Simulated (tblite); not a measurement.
# GFN1-xTB (GB ε = 20.7, born kernel still, coupling 0.02 1/fs, NVTBerendsen dynamics, md temperature 300 K) run of doublet Si2H4ClO2F+

We compute a short trajectory of doublet Si2H4ClO2F+. 

Program for the calculation: tblite 0.8.0.

9 further runs of the same task are left out: 1 that didn't finish, 8 set aside as unsound or not needed.

## Step 1: Starting point

Si2H4ClO2F+ has 10 atoms, charge +1, and is taken as a doublet. SMILES of the parent species: `O[SiH](F)O[SiH2]Cl`. The coordinates come from a PBE0-D4/def2-TZVP relaxation. This is one conformer, not always the lowest. That shape belongs to the parent species and isn't relaxed for this state. The run starts from this shape.

Bond lengths: O1–Si2 1.618 Å, Si2–F3 1.591 Å, Si2–O4 1.624 Å, O4–Si5 1.625 Å, Si5–Cl6 2.049 Å, O1–H7 0.958 Å, Si2–H8 1.465 Å, Si5–H9 1.476 Å, Si5–H10 1.477 Å. Some angles: O1–Si2–F3 110.7°, O1–Si2–O4 110.6°, F3–Si2–O4 106.8°, Si2–O4–Si5 147.9°, O4–Si5–Cl6 110.0°, O1–Si2–H8 107.7°, F3–Si2–H8 109.0°, O4–Si2–H8 112.2°, Si2–O1–H7 120.2°, O4–Si5–H9 108.4°.

## Step 2: A short trajectory at GFN1-xTB (GB ε = 20.7, born kernel still, coupling 0.02 1/fs, NVTBerendsen dynamics, md temperature 300 K)

xtb_job.py reads:

```python
import json
import numpy as np
from ase import Atoms
from tblite.ase import TBLite
from ase.units import kcal, mol as mol_
from ase.units import Debye
from ase import units
from ase.md.velocitydistribution import MaxwellBoltzmannDistribution, Stationary, ZeroRotation
from ase.md.nvtberendsen import NVTBerendsen

system = Atoms(
    symbols=["O", "Si", "F", "O", "Si", "Cl", "H", "H", "H", "H"],
    positions=[
        [-1.850800, 1.714300, 0.588000],
        [-0.322500, 1.186000, 0.526600],
        [0.533500, 2.061500, -0.488600],
        [-0.269700, -0.345000, -0.013500],
        [0.635800, -1.592900, -0.527700],
        [2.405600, -1.647700, 0.503100],
        [-2.416100, 1.643100, -0.182300],
        [0.248900, 1.318700, 1.869200],
        [-0.095300, -2.844700, -0.250500],
        [0.955800, -1.432800, -1.961000],
    ],
)
start = system.get_positions()

system.calc = TBLite(
    method="GFN1-xTB",
    charge=1,
    multiplicity=2,
    mixer_damping=0.1,
    solvation=("gb", 20.7, "still"),
    verbosity=0,
)
MaxwellBoltzmannDistribution(system, temperature_K=150, rng=np.random.default_rng(82))
Stationary(system)
ZeroRotation(system)
dyn = NVTBerendsen(system, timestep=0.5 * units.fs, temperature_K=300, taut=50 * units.fs, trajectory="md.traj", logfile="-", loginterval=10)
dyn.run(400)
print(f"Energy: {system.get_potential_energy() / (kcal / mol_):.6f} kcal/mol")
print(f"Dipole: {np.linalg.norm(system.get_dipole_moment()) / Debye:.4f} D")
for a, q in zip(system, system.get_charges()):
    print(f"{a.symbol}{a.index + 1} {q:+.4f}")
print("Final positions (angstrom):")
for a in system:
    print(f"{a.symbol:<2} {a.x:12.6f} {a.y:12.6f} {a.z:12.6f}")
json.dump(dict(energy=system.get_potential_energy(), forces=system.get_forces().tolist(), dipole=system.get_dipole_moment().tolist(), charges=system.get_charges().tolist(),
               symbols=system.get_chemical_symbols(), start=start.tolist(), final=system.positions.tolist()), open("results.json", "w"))
```

The run is started by

```console
$ python xtb_job.py
```

Standard output:

```text
Time[ps]      Etot[eV]     Epot[eV]     Ekin[eV]    T[K]
0.0000        -669.1298    -669.3690       0.2392   185.0
0.0050        -669.1152    -669.4141       0.2989   231.2
0.0100        -669.1140    -669.5419       0.4279   331.1
0.0150        -669.1169    -669.6029       0.4860   376.0
0.0200        -669.1268    -669.5301       0.4033   312.0
0.0250        -669.1330    -669.6157       0.4827   373.4
0.0300        -669.1368    -669.5018       0.3650   282.4
0.0350        -669.1362    -669.4560       0.3198   247.4
0.0400        -669.1265    -669.3963       0.2699   208.8
0.0450        -669.1130    -669.3730       0.2600   201.2
0.0500        -669.1022    -669.4370       0.3348   259.0
0.0550        -669.0998    -669.5215       0.4217   326.3
0.0600        -669.1060    -669.6542       0.5482   424.1
0.0650        -669.1244    -669.6845       0.5602   433.4
0.0700        -669.1398    -669.6403       0.5005   387.2
0.0750        -669.1431    -669.4526       0.3095   239.5
0.0800        -669.1333    -669.4228       0.2895   224.0
0.0850        -669.1281    -669.4799       0.3518   272.2
0.0900        -669.1366    -669.6968       0.5603   433.4
0.0950        -669.1527    -669.7558       0.6031   466.6
0.1000        -669.1803    -669.8518       0.6716   519.5
0.1050        -669.2022    -669.8017       0.5995   463.8
0.1100        -669.2138    -669.6230       0.4092   316.5
0.1150        -669.2132    -669.5944       0.3812   294.9
0.1200        -669.2110    -669.5628       0.3519   272.2
0.1250        -669.2160    -669.6958       0.4798   371.2
0.1300        -669.2277    -669.7772       0.5495   425.1
0.1350        -669.2512    -669.8530       0.6018   465.6
0.1400        -669.2676    -669.7991       0.5315   411.2
0.1450        -669.2766    -669.7088       0.4322   334.4
0.1500        -669.2799    -669.7336       0.4538   351.0
0.1550        -669.2817    -669.6419       0.3602   278.7
0.1600        -669.2788    -669.6168       0.3380   261.5
0.1650        -669.2727    -669.6230       0.3503   271.0
0.1700        -669.2733    -669.6694       0.3961   306.4
0.1750        -669.2808    -669.7620       0.4812   372.3
0.1800        -669.2904    -669.7884       0.4981   385.3
0.1850        -669.3007    -669.7681       0.4674   361.6
0.1900        -669.3065    -669.7123       0.4058   313.9
0.1950        -669.2985    -669.5574       0.2588   200.2
0.2000        -669.2828    -669.5038       0.2210   171.0
Energy: -15439.124509 kcal/mol
Dipole: 7.6208 D
O1 -0.5053
Si2 +0.6532
F3 -0.2365
O4 -0.3459
Si5 +0.5843
Cl6 +0.1505
H7 +0.3920
H8 +0.0075
H9 +0.1374
H10 +0.1627
Final positions (angstrom):
O     -2.051278     1.241066     0.045225
Si    -0.479572     1.525224     0.505926
F      0.117442     2.617580    -0.472588
O      0.359238     0.113719     0.259294
Si     0.775854    -1.424808    -0.026636
Cl     2.501733    -2.364220     0.187094
H     -2.888019     1.273581     0.557404
H     -0.261348     1.943968     1.882850
H     -0.499942    -2.111891     0.197747
H      0.477109    -1.607622    -1.450415
```

It took 3.3 s on 1 thread of Arm Neoverse V1, shared host.

Steps, from the record of the run:

```csv
step,potential energy change (eV),largest force (eV/Å),temperature (K)
0,0.0000,1.9351,185
20,-0.1729,2.4122,331
40,-0.1611,2.4469,312
60,-0.1328,1.9997,282
80,-0.0273,1.6341,209
100,-0.0680,2.0856,259
120,-0.2852,1.3740,424
140,-0.2713,1.4848,387
160,-0.0538,2.7416,224
180,-0.3278,1.7572,433
200,-0.4828,1.3651,520
220,-0.2540,2.2289,316
240,-0.1938,2.0123,272
260,-0.4082,1.8833,425
280,-0.4300,2.2677,411
300,-0.3646,0.7545,351
320,-0.2478,2.6251,262
340,-0.3004,2.5915,306
360,-0.4194,1.7371,385
380,-0.3433,1.7556,314
400,-0.1348,1.7383,171
```

## Step 3: Summary of results

Level: GFN1-xTB (GB ε = 20.7, born kernel still, coupling 0.02 1/fs, NVTBerendsen dynamics, md temperature 300 K).

| quantity | value |
| --- | --- |
| potential energy of the last frame | -24.60381 Eh |

The run spans only 200 fs, so it is not equilibrated: the temperature averages 340 K over its second half, against 185 K at the start.
